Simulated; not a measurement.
# AlBr: an active-space calculation

With the program through its Python package.

Contents of `albr.xyz`:
```text
2

Al    0.00000    0.00000    0.00000
Br    0.00000    0.00000    2.31000
```

Notebook, run cell by cell (the value of a cell's last expression is shown):

In [1]:
```python
import dft as az

BASIS_SET = "def2-SVP"
```

In [2]:
```python
molecule = az.Crystal.molecule_from_extxyz("albr.xyz")

setup = molecule.calculation().basis(gaussian=BASIS_SET).correlation(active_electrons=6, active_orbitals=6)
for method in [None]:
    r = (setup if method is None else setup.correlation(method)).run(threads=1).report
    space = r["configurations"]
    state = space["states"][0]
    print(method or "casscf", f"total {r['free_energy_ev'] / 27.211386246:.6f} Ha, active-space state {state['energy']['hartree']:.6f} Ha, mean field {r['reference_energy_ev'] / 27.211386246:.6f} Ha")
    print("  determinants", state["n_determinants"], " natural occupations", [round(n, 3) for n in space["natural_occupations"]])
```
```text
casscf total -2814.038620 Ha, active-space state -2814.038620 Ha, mean field -2814.001251 Ha
  determinants 400  natural occupations [1.997, 1.987, 1.89, 0.056, 0.055, 0.015]
```

Caveats:
- Total energies depend on the basis set; only differences at equal settings carry meaning.
- The geometry is a force-field or estimated start, not a minimum of this method, and the basis set is short of its limit. The active space starts as a window about the frontier orbitals and is then optimised, not chosen by chemistry.
- The spin state was assumed, and another may lie lower.
- Run time: 5.5 s on 1 thread of Arm Neoverse V1, on a shared host, peak memory 0.17 GiB.
